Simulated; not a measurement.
**CdTe: stress in a strained cell**

CdTe is deformed so: equal xx and yy strain of -3 %. What stress and forces result, by LAPW, PAW and all-electron datasets made for the crystal?

Program: an electronic-structure code. Level of theory: DFT PBEsol, scalar-relativistic. These are calculated values, not measurements.

### 1 The structure to begin with

The structure is hexagonal, space group P6_3mc (No. 186). Conventional cell: a = 4.633 Å, b = 4.633 Å, c = 7.602 Å, α = 90.00°, β = 90.00°, γ = 120.00°. Cd (site symmetry 3m) is surrounded by 4 Te at 2.84 to 2.85 Å. Te (site symmetry 3m) has 4 Cd at 2.84 to 2.85 Å as nearest neighbours.

Coordinates:

```cif
data_structure
_symmetry_space_group_name_H-M 'P6_3mc'
_symmetry_Int_Tables_number 186
_cell_length_a 4.6333
_cell_length_b 4.6333
_cell_length_c 7.6024
_cell_angle_alpha 90.000
_cell_angle_beta 90.000
_cell_angle_gamma 120.000
_cell_volume 141.34
loop_
_atom_site_label
_atom_site_type_symbol
_atom_site_symmetry_multiplicity
_atom_site_Wyckoff_symbol
_atom_site_fract_x
_atom_site_fract_y
_atom_site_fract_z
_atom_site_occupancy
Cd1 Cd 2 b 0.33333 0.66667 0.00036 1
Te1 Te 2 b 0.33333 0.66667 0.37464 1
```

The file gives the conventional cell by its symmetry; the runs use the cell typed in the input.

Atoms are numbered in the order of the input: Cd1, Cd2, Te3, Te4.

### 2 The deformed structure

Space group P6_3mc before, P6_3mc after.

### 3 Full-potential LAPW

input.yaml

```yaml
crystal:
  lattice:
    - [4.4942691396, 0.0, 0.0]
    - [-2.2471345698, 3.8921512463, 0.0]
    - [0.0, 0.0, 7.60243218]
  atoms:
    - { symbol: Cd, position: [0.3333333333, 0.6666666667, 0.00036456] }
    - { symbol: Cd, position: [0.6666666667, 0.3333333333, 0.50036456] }
    - { symbol: Te, position: [0.3333333333, 0.6666666667, 0.37463544] }
    - { symbol: Te, position: [0.6666666667, 0.3333333333, 0.87463544] }
kpoints:
  mp_grid: { grid: [8, 8, 4] }
  band_path:
    path:
      - [0.0, 0.0, 0.0]
      - [0.5, 0.0, 0.0]
      - [0.3333333333, 0.3333333333, 0.0]
      - [0.0, 0.0, 0.0]
      - [0.0, 0.0, 0.5]
      - [0.5, 0.0, 0.5]
      - [0.3333333333, 0.3333333333, 0.5]
      - [0.0, 0.0, 0.5]
      - [0.5, 0.0, 0.5]
    npoints: 5
scf:
  occupations: { method: fermi_dirac, width: 0.01 }
hamiltonian:
  xc: pbesol
  pseudopotentials: { kind: all_electron, lapw: { basis_error: 0.0005 } }
output:
  forces: true
  stress: true
  eigenvalues: true
```

The run is started by

```sh
dft run input.yaml --threads 1 --pin off --max-ram 6144MiB --backend cpu --events-out ev --progress --plain --runs-dir out
```

Standard output, shortened:

```text
LAPW: plane waves up to 8.611 Å⁻¹, error target 5.0e-4 eV per atom; small_component_spin mean_spin; Cd in spheres of 1.391 Å, 20 of its electrons in bands, Dirac shells []; Te in spheres of 1.375 Å, 24 of its electrons in bands, Dirac shells []
[...]
Pseudopotentials: kind: all_electron
Pseudopotential: Cd, LAPW, valence charge 20, Koelling and Harmon's equation, gaussian nucleus
Pseudopotential: Te, LAPW, valence charge 24, Koelling and Harmon's equation, gaussian nucleus
Functional definition: PBEsol
[...]
Crystal: 4 atoms, lattice volume = 132.985 Å³
Basis set: ecut = 282.51361454914553 eV, 1449 PW (Γ), exchange–correlation at level 2
Bands: 53, of which v1, the nominal top of the filled ones, is band 44 counted from 1 (43 counted from 0)
Symmetry: 12 space group operations
Space group: P63mc (ITA 186), of the structure as read, at distance tolerance 5.1e-5 Å
k-points: 30 of 256 (time reversal used)
[...]
SCF iter   1: F=—  HF=-673943.988245 eV  |F-HF|=—  |Δ(HF+E_count)|=         —  Δρ=2.00e-2  dr2=1.05e0  ethr=1.19e-3  ⟨swp⟩=2.0  Hψ=10233  notcnv=0
[...]
the basis was enlarged: its passes take 257.3 KiB over the memory plan, 1 of 1 planned eigensolver slots
[...]
SCF iter   9: F=-673943.514681 eV  HF=-673943.514681 eV  |F-HF|=4.64e-8  |Δ(HF+E_count)|=   1.09e-6  Δρ=5.01e-6  dr2=6.82e-8  ethr=7.31e-10  ⟨swp⟩=3.0  Hψ=4781  notcnv=0
[...]
NSCF: frozen V_eff on 41 k-points
SCF converged after 9 iterations
Free energy (F): -673943.514681 eV
[...]
E sigma→0 (E₀):  -673943.514681 eV
Fermi energy:    9.472431 eV
[...]
--- Forces (eV/Å), atoms counted from 1 ---
  atom   1  Cd    -0.00000000    -0.00000000     0.21366144
  atom   2  Cd     0.00000000     0.00000000     0.21366144
  atom   3  Te     0.00000000    -0.00000000    -0.21364485
  atom   4  Te     0.00000000     0.00000000    -0.21364485
[...]
--- Stress (GPa, compression-positive) ---
        2.112186      -0.000000      -0.000000
       -0.000000       2.112186       0.000000
       -0.000000       0.000000      -0.360610
  P = ⅓ Tr σ = 1.2879 GPa (12.879 kbar)
--- Band table (eV; the first three rows and the last of 30) ---
[...]
```

Run time: 84 s. Hardware: 1 thread of Intel Xeon Platinum 8375C at 2.90GHz (Ice Lake), shared host; peak memory 0.62 GiB.

In short: pressure 1.29 GPa; gap 0.73 eV, direct at Γ; largest force 0.214 eV/Å.

### 4 PAW with frozen cores

input.yaml

```yaml
crystal:
  lattice:
    - [4.4942691396, 0.0, 0.0]
    - [-2.2471345698, 3.8921512463, 0.0]
    - [0.0, 0.0, 7.60243218]
  atoms:
    - { symbol: Cd, position: [0.3333333333, 0.6666666667, 0.00036456] }
    - { symbol: Cd, position: [0.6666666667, 0.3333333333, 0.50036456] }
    - { symbol: Te, position: [0.3333333333, 0.6666666667, 0.37463544] }
    - { symbol: Te, position: [0.6666666667, 0.3333333333, 0.87463544] }
kpoints:
  mp_grid: { grid: [8, 8, 4] }
scf:
  occupations: { method: fermi_dirac, width: 0.01 }
hamiltonian:
  xc: pbesol
  pseudopotentials: { kind: paw }
output:
  forces: true
  stress: true
  eigenvalues: true
  efg: { contact_densities: true }
  write_density: true
  write_potential: true
  elf: true
  volumetric_format: npy
```

The run is started by

```sh
dft run input.yaml --threads 1 --pin off --max-ram 6144MiB --backend cpu --events-out ev --progress --plain --runs-dir out
```

Standard output, shortened:

```text
Cd, Te: output.efg is read without spin–orbit coupling, which moves field gradients at and beside such atoms by some per cent and up to a factor of two; PAW files take it under magnetization.noncollinear and magnetization.spin_orbit
[...]
Pseudopotentials: kind: paw
Pseudopotential: Cd, paw, valence charge 20, recommended cutoff 420 eV (normal)
Pseudopotential: Te, paw, valence charge 16, recommended cutoff 420 eV (normal)
Functional definition: PBEsol
[...]
Crystal: 4 atoms, lattice volume = 132.985 Å³
Basis set: ecut = 420 eV, 2623 PW (Γ), exchange–correlation on 64×64×108 points (8 copies of the dense FFT grid, shifted against one another)
Bands: 44, of which v1, the nominal top of the filled ones, is band 36 counted from 1 (35 counted from 0)
Symmetry: 12 space group operations
Space group: P63mc (ITA 186), of the structure as read, at distance tolerance 5.1e-5 Å
[...]
--- Stress (GPa, compression-positive) ---
        2.100911       0.000000      -0.000000
       -0.000000       2.100911       0.000000
       -0.000000       0.000000      -0.372319
  P = ⅓ Tr σ = 1.2765 GPa (12.765 kbar)
--- PAW observables at the nuclei: V_zz in 10²¹ V/m², potentials from the cell's mean, atoms counted from 1 ---
  atom   1  Cd V_zz =    +2.052125   η = 0.0000   by run symmetry: allowed
            electrostatic potential = -7704.466554 V   contact ρ = 1034394.451556 e/Å³
  atom   2  Cd V_zz =    +2.052125   η = 0.0000   by run symmetry: allowed
            electrostatic potential = -7704.466554 V   contact ρ = 1034394.451556 e/Å³
  atom   3  Te V_zz =    +2.562247   η = 0.0000   by run symmetry: allowed
            electrostatic potential = -8646.540406 V   contact ρ = 1466635.626326 e/Å³
  atom   4  Te V_zz =    +2.562247   η = 0.0000   by run symmetry: allowed
            electrostatic potential = -8646.540406 V   contact ρ = 1466635.626326 e/Å³
--- Band table (eV; the first three rows and the last of 30) ---
[...]
```

Run time: 16 s. Hardware: 1 thread of Intel Xeon Platinum 8375C at 2.90GHz (Ice Lake), shared host; peak memory 0.52 GiB.

In short: pressure 1.28 GPa; gap on the k mesh 0.73 eV; largest force 0.213 eV/Å; Vzz Cd1 2.05 (η = 0.00), Te3 2.56 (η = 0.00) (10²¹ V/m²).

Density in a lattice plane of the grid's cell (edges 4.49 and 7.60 Å, at 0.333 of the third edge), which holds Cd and Te.

Ten even steps from ' ' (0.02 e/Å³) to '@' (22.99 e/Å³):
```
                  ....      
                --++++..    
                --++++..    
                  ....      
                            
                            
                            
                  ..        
                ::++==..    
              ..++@@%%--    
                ::++==..    
                  ..        
                            
                            
                            
                            
                            
                            
                            
                            
```
Columns run along the first of these edges and rows up along the second, over one cell in 14 and 20 even steps from the bottom left corner. Atoms in the plane (fractional): Cd at (0.67, 0.50), Te at (0.67, 0.87).

ELF in the same plane.

Ten even steps from ' ' (0.01) to '@' (0.87):
```
==::....::++##++==::::==**##
**::....--****==..    ::++##
**::....==##**==..    ::++##
++::  ..--**##++==::::==**##
--..    ..==####********##**
..        ::==**********++--
          ..::::::::::::::..
....  ........::--====--::..
::::----::::::--**####++--::
--==++++==::::==##@@@@**--::
==**####**--::--++####++::::
**######**++::::--====--::--
**######**++--::::::::..::==
++********++--..........::--
--++++++==--..            ::
..::----::..                
  ........                  
..............::--------::..
::..::....::==**********++--
--::....::==**##**++++**##**
```
Columns run along the first of these edges and rows up along the second, over one cell in 14 and 20 even steps from the bottom left corner. Atoms in the plane (fractional): Cd at (0.67, 0.50), Te at (0.67, 0.87).

Both are smooth fields of the valence electrons: close to the nuclei they are not physical.

The highest ELF values outside the cores: 0.68 beside Te, off the lines to its neighbours, 1.3 Å from Te; 0.68 on the Te–Cd line, 1.3 Å from Te.

### 5 Datasets made for this crystal

input.yaml: that of step 4 with these lines changed.

```diff
@@ -16,3 +16,3 @@
   xc: pbesol
-  pseudopotentials: { kind: paw }
+  pseudopotentials: { kind: all_electron, datasets: crystal }
 output:
@@ -22,5 +22 @@
   efg: { contact_densities: true }
-  write_density: true
-  write_potential: true
-  elf: true
-  volumetric_format: npy
```

The run is started by

```sh
dft run input.yaml --threads 1 --pin off --max-ram 6144MiB --backend cpu --events-out ev --progress --plain --runs-dir out
```

Standard output:

```text
hamiltonian.pseudopotentials.datasets: crystal makes datasets for this crystal and solves the spheres of its atoms anew in each pass: cutoff 240.0 eV, the density's 960.0 eV; for an error of 0.50 meV an atom under PBE, 2.0 meV for the cell; an energy difference from a run of another recipe may be off by several times the error for the cell, under r2SCAN by more, where some 0.1 meV an atom stays at smaller errors; Cd in spheres of 1.376 Å, 12 of its electrons in bands, 8 on its site; Te in spheres of 1.376 Å, 6 of its electrons in bands, 10 on its site; only band paths and densities of states list, in semicore columns, the levels of the semicore shells that are solved separately: 4s of Cd, 4p of Cd, 4d of Te
Cd, Te: output.efg is read without spin–orbit coupling, which moves field gradients at and beside such atoms by some per cent and up to a factor of two; PAW files take it under magnetization.noncollinear and magnetization.spin_orbit
Engine: dft
Pseudopotentials: kind: all_electron
Pseudopotential: Cd, paw, valence charge 20, recommended cutoff 240 eV (normal), Koelling and Harmon's equation, gaussian nucleus
Pseudopotential: Te, paw, valence charge 16, recommended cutoff 240 eV (normal), Koelling and Harmon's equation, gaussian nucleus
Functional definition: PBEsol
  exchange = pbesol_x
  correlation = pbesol_c
Crystal: 4 atoms, lattice volume = 132.985 Å³
Basis set: ecut = 240 eV, 1123 PW (Γ), exchange–correlation on 48×48×80 points (8 copies of the dense FFT grid, shifted against one another)
Bands: 22, of which v1, the nominal top of the filled ones, is band 18 counted from 1 (17 counted from 0)
Symmetry: 12 space group operations
Space group: P63mc (ITA 186), of the structure as read, at distance tolerance 5.1e-5 Å
k-points: 30 of 256 (time reversal used)
Non-local potential: Cd, projectors of the file, l = 0: 1, l = 1: 1, l = 2: 2
Non-local potential: Te, projectors of the file, l = 0: 1, l = 1: 1
PAW form: soft (Blöchl's): semilocal exchange-correlation on the pseudo side does not see the compensation charge
PAW one-centre angular grid: Cd, 590 points (default); XC on its mesh's 1869 points in the sphere
PAW one-centre angular grid: Te, 110 points (default); XC on its mesh's 1857 points in the sphere
Initial density: superposition of atomic densities (neutral atoms: chi_scale 0, normalization atom)
Initial wavefunctions: pseudopotential atomic-orbital guess
Functional: x = pbesol(κ = 0.804, μ = 0.12345679012345678), c = pbesol(β = 0.046)
iter 1 solved again at ethr=4.30e-3 eV; its pass at ethr=1.00e-1 eV (dr2=1.55e0 eV) is discarded
SCF iter   1: F=—  HF=-673943.978256 eV  |F-HF|=—  |Δ(HF+E_count)|=         —  Δρ=2.38e-2  dr2=1.42e0  ethr=4.30e-3  ⟨swp⟩=4.4  Hψ=3591  notcnv=0
preconditioner: auto → Resta (q_TF=auto, 2.194 Å⁻¹)  ε∞=5.1  [insulator: Δε(μ)=1.013 eV  Ē_g=9.571 eV  σ=0.010 eV  W_gap=1.00  n_scr=22 (ndim 8)  ℏωp=19.3 eV  f_vac=0.019  D(μ)=0.00/eV (n_scr^D=0)  ε∞_Penn≈5.1]
SCF iter   2: F=—  HF=-673943.591444 eV  |F-HF|=—  |Δ(HF+E_count)|=   3.87e-1  Δρ=1.17e-2  dr2=2.81e-1  ethr=3.95e-3  ⟨swp⟩=2.8  Hψ=1389  notcnv=0
iter 3 solved again at ethr=6.00e-5 eV; its pass at ethr=7.81e-4 eV (dr2=2.16e-2 eV) is discarded
SCF iter   3: F=—  HF=-673943.516479 eV  |F-HF|=—  |Δ(HF+E_count)|=   7.50e-2  Δρ=3.71e-3  dr2=2.02e-2  ethr=6.00e-5  ⟨swp⟩=2.9  Hψ=3144  notcnv=0  defer=5
SCF iter   4: F=—  HF=-673943.510655 eV  |F-HF|=—  |Δ(HF+E_count)|=   5.82e-3  Δρ=1.56e-3  dr2=2.48e-3  ethr=5.60e-5  ⟨swp⟩=3.3  Hψ=1809  notcnv=0  defer=6
SCF iter   5: F=—  HF=-673943.514982 eV  |F-HF|=—  |Δ(HF+E_count)|=   4.33e-3  Δρ=6.74e-4  dr2=5.68e-4  ethr=6.88e-6  ⟨swp⟩=3.5  Hψ=1616  notcnv=0  defer=8
SCF iter   6: F=—  HF=-673943.515109 eV  |F-HF|=—  |Δ(HF+E_count)|=   1.27e-4  Δρ=3.02e-4  dr2=1.49e-4  ethr=1.58e-6  ⟨swp⟩=2.2  Hψ=1245  notcnv=0  defer=5
SCF iter   7: F=—  HF=-673943.515172 eV  |F-HF|=—  |Δ(HF+E_count)|=   6.28e-5  Δρ=5.74e-5  dr2=6.99e-6  ethr=4.15e-7  ⟨swp⟩=3.2  Hψ=1772  notcnv=0  defer=5
SCF iter   8: F=—  HF=-673943.515192 eV  |F-HF|=—  |Δ(HF+E_count)|=   2.03e-5  Δρ=1.95e-5  dr2=9.42e-7  ethr=1.94e-8  ⟨swp⟩=3.1  Hψ=1437  notcnv=0  defer=2
SCF iter   9: F=-673943.515194 eV  HF=-673943.515194 eV  |F-HF|=3.97e-8  |Δ(HF+E_count)|=   1.60e-6  Δρ=7.27e-6  dr2=8.26e-8  ethr=2.62e-9  ⟨swp⟩=3.1  Hψ=1735  notcnv=0  defer=1
SCF 1 converged in 9 iterations: F = -673943.515192 eV  dr2 = 8.26e-8
  Residual-converged pass: ⟨swp⟩=4.0  Hψ=1607  notcnv=0  max |occ|·‖R‖ = 6.3e-6 eV (tolerance 6.7e-6 eV)  dr2=8.34e-8  dr2_onsite=4.70e-8  max |Δocc| = 1.3e-20
SCF converged after 9 iterations
Free energy (F): -673943.515192 eV
Harris-Foulkes:  -673943.515192 eV  (|F-HF|=3.97e-8)
Internal energy: -673943.515192 eV  (E = F + TS)
E sigma→0 (E₀):  -673943.515192 eV
Past the cutoff: the bands carry plane waves up to 1.75 times it, of which those up to 1.5 times it add -0.000312 eV an atom, each by itself; the spheres take 0.000471 eV an atom off the energy for waves past 1.75 times it
By the cutoff:   a pressure is off by up to 0.007 GPa (1.2 times the spheres' own share and the shells' term, over an atom's volume, and 0.004 GPa: a bound that held against runs at twice the plane waves)
Past the cutoffs: a stress includes 0.0014 GPa for waves and charges beyond them, in addition to the slope of what the spheres take
In the spheres:  the bands' charges fall short by 3.7e-6 e at most (sound up to 1e-3), those of shells solved beside the bands by 3.6e-7 e (sound up to 5e-4)
Fermi energy:    9.472387 eV
--- Per-component energies (eV) ---
  The terms above E_closure are by the made datasets' own strengths, without shells solved beside the bands.
--- Forces (eV/Å), atoms counted from 1 ---
  atom   1  Cd     0.00000000     0.00000000     0.21373337
  atom   2  Cd     0.00000000    -0.00000000     0.21373337
  atom   3  Te     0.00000000     0.00000000    -0.21374775
  atom   4  Te     0.00000000    -0.00000000    -0.21374775
  max |Σ_I F_I| component: 2.87e-5 eV/Å
--- Stress (GPa, compression-positive) ---
        2.112159      -0.000000      -0.000000
       -0.000000       2.112159       0.000000
       -0.000000       0.000000      -0.361310
  P = ⅓ Tr σ = 1.2877 GPa (12.877 kbar)
  It holds what live shells' own plane waves past their cutoff add
--- PAW observables at the nuclei: V_zz in 10²¹ V/m², potentials from the cell's mean, atoms counted from 1 ---
  atom   1  Cd V_zz =    +2.100346   η = 0.0000   by run symmetry: allowed
            electrostatic potential = -7702.496666 V   contact ρ = 1034364.675581 e/Å³
  atom   2  Cd V_zz =    +2.100346   η = 0.0000   by run symmetry: allowed
            electrostatic potential = -7702.496666 V   contact ρ = 1034364.675581 e/Å³
  atom   3  Te V_zz =    +2.548361   η = 0.0000   by run symmetry: allowed
            electrostatic potential = -8644.566054 V   contact ρ = 1466461.494601 e/Å³
  atom   4  Te V_zz =    +2.548361   η = 0.0000   by run symmetry: allowed
            electrostatic potential = -8644.566054 V   contact ρ = 1466461.494601 e/Å³
--- Band table (eV; the first three rows and the last of 30) ---
  k-point 0: bands = ["-2.3069", "-1.9049", "0.7121", "0.7121", "0.7342", "0.7571", "0.7571", "0.9809", "0.9809", "1.0135", "1.0135", "1.3254", "4.4702", "8.3424", "8.3424", "8.9084", "9.1055", "9.1055", "9.8324", "10.8273"]
  k-point 1: bands = ["-2.2477", "-1.9623", "0.7177", "0.7177", "0.7494", "0.7494", "0.7752", "0.9865", "0.9865", "1.0096", "1.0096", "1.1656", "4.9694", "7.6718", "8.4419", "8.4419", "8.9790", "8.9790", "10.8271", "10.9353"]
  k-point 2: bands = ["-2.1042", "-2.1042", "0.7325", "0.7325", "0.7325", "0.7325", "0.9184", "0.9184", "0.9988", "0.9988", "0.9988", "0.9988", "6.1663", "6.1663", "8.6972", "8.6972", "8.6972", "8.6972", "11.1580", "11.1580"]
  k-point 29: bands = ["-1.7725", "-1.7725", "0.8238", "0.8238", "0.8439", "0.8439", "0.9676", "0.9676", "0.9905", "0.9905", "1.5195", "1.5195", "4.6332", "4.6332", "6.5565", "6.5565", "7.7468", "7.7468", "11.7885", "11.7885"]
```

Run time: 20 s. Hardware: 1 thread of Intel Xeon Platinum 8375C at 2.90GHz (Ice Lake), shared host; peak memory 0.79 GiB.

Result: pressure 1.29 GPa; gap on the k mesh 0.73 eV; largest force 0.214 eV/Å; Vzz Cd1 2.10 (η = 0.00), Te3 2.55 (η = 0.00) (10²¹ V/m²).

### 6 Side by side

Stress (GPa, compression positive):

| method | xx | yy | zz | yz | xz | xy |
| --- | --- | --- | --- | --- | --- | --- |
| LAPW | 2.11 | 2.11 | -0.36 | 0.00 | 0.00 | 0.00 |
| PAW | 2.10 | 2.10 | -0.37 | 0.00 | 0.00 | 0.00 |
| crystal datasets | 2.11 | 2.11 | -0.36 | 0.00 | 0.00 | 0.00 |

Forces (eV/Å):

```csv
atom,LAPW x,LAPW y,LAPW z,PAW x,PAW y,PAW z,crystal datasets x,crystal datasets y,crystal datasets z
Cd1,0.000,0.000,0.214,0.000,0.000,0.213,0.000,0.000,0.214
Cd2,0.000,0.000,0.214,0.000,0.000,0.213,0.000,0.000,0.214
Te3,0.000,0.000,-0.214,0.000,0.000,-0.213,0.000,0.000,-0.214
Te4,0.000,0.000,-0.214,0.000,0.000,-0.213,0.000,0.000,-0.214
```

```
          method  pressure (GPa)  gap on the k mesh (eV)  largest force (eV/Å)  Vzz Cd1 (10²¹ V/m²)  Vzz Te3 (10²¹ V/m²)  SCF cycles, all passes
            LAPW            1.29                    0.73                 0.214                    –                    –                       9
             PAW            1.28                    0.73                 0.213                 2.05                 2.56                       7
crystal datasets            1.29                    0.73                 0.214                 2.10                 2.55                       9
```

### 7 What came out

```
                                 quantity                                           value
                                 pressure  LAPW 1.29, PAW 1.28, crystal datasets 1.29 GPa
largest shear or deviatoric stress (LAPW)                                        1.65 GPa
```

What this shows: The largest part of the stress beyond the pressure is 1.65 GPa in size, in the zz component; the atoms are carried along and not relaxed. No run of the undeformed cell stands beside it, so the pressure holds what the given cell had before the change. PAW: stress within 0.01 GPa of LAPW, forces within 1 meV/Å. Crystal datasets: stress within 0.01 GPa of LAPW, forces within 1 meV/Å. Spin-orbit coupling is left out, though the cell holds Te; in elements this heavy it can shift bands and gaps by tenths of an eV.

These are semilocal Kohn-Sham gaps, which aren't the measured quantity. Such gaps usually fall short of the measured ones; spin-orbit coupling, left out here, narrows gaps with Te, so the two errors partly cancel.
